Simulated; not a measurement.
A first try at a test of scalar relativity of ClSe, using the program's Python interface.

Script `clse.py`:
```python
"""Scalar relativity in ClSe."""

import dft
from ase import Atoms
import numpy as np

params = {
    "xc": "pbe",
}

atoms = Atoms(["Se", "Cl"], positions=[
    [0.0, 0.0, 0.0],
    [0.0, 0.0, 2.085],
])
system = dft.Crystal.molecule_from_ase(atoms)

calculation = (
    system.calculation()
    .functional(params["xc"])
    .spin("collinear", total=4)  # spin-polarised run
    .forces()  # eV per angstrom
)
# a set contracted for a scalar-relativistic Hamiltonian goes with the relativistic run
sets = {"none": "cc-pVTZ", "scalar": "cc-pVTZ-DK"}
found = {kind: calculation.basis(gaussian=basis).pseudopotentials(relativity=kind).run().report for kind, basis in sets.items()}
for kind, each in found.items():
    dipole = 4.803205 * np.linalg.norm(each["charge_distribution"]["dipole_moment_e_ang"])
    print(f"{kind:7s} E = {each['free_energy_ev']:.4f} eV  dipole {dipole:.3f} D  largest force component {np.abs(each['forces_ev_ang']).max():.4f} eV/A")
print(f"relativity lowers the total energy by {found['none']['free_energy_ev'] - found['scalar']['free_energy_ev']:.3f} eV")
```

```console
$ python clse.py
Traceback (most recent call last):
  File "clse.py", line 25, in <module>
    found = {kind: calculation.basis(gaussian=basis).pseudopotentials(relativity=kind).run().report for kind, basis in sets.items()}
                   ~~~~~~~~~~~~~~~~~~~~~~~~~~~~~~~~~~~~~~~~~~~~~~~~~~~~~~~~~~~~~~~~~~~~~~~^^
  ...
dft.GaussianBasisError: a molecule whose nuclei and cores have a total charge of 51 cannot have a net charge of 0 together with 4 unpaired electrons
$ echo $?
1
```
(Library frames cut from the traceback.)

What is wrong, and how is it mended?

The fault: the count of unpaired electrons doesn't fit the count of electrons. The correction:

```diff
--- before
+++ after
@@ -19,3 +19,3 @@
     .functional(params["xc"])
-    .spin("collinear", total=4)  # spin-polarised run
+    .spin("collinear", total=1)  # spin-polarised run
     .forces()  # eV per angstrom
```

The mended script runs so:

```console
$ python clse.py
none    E = -77858.4908 eV  dipole 0.300 D  largest force component 1.2146 eV/A
scalar  E = -78668.1660 eV  dipole 0.372 D  largest force component 1.2073 eV/A
relativity lowers the total energy by 809.675 eV
```

Notes:
- Total energies depend on the basis set; only differences at equal settings carry meaning.
- The geometry is a force-field or estimated start, not a minimum of this method. The basis set changes with the Hamiltonian (a set recontracted for scalar relativity), and most of the change in the total lies in the cores.
- The run takes the species as open-shell (spin multiplicity 2), which needn't be its ground state.
- The spin state was assumed, and another may lie lower.
- Finished in 7.8 s on 1 thread of Arm Neoverse V1, with other jobs on the host, peak memory 0.19 GiB.
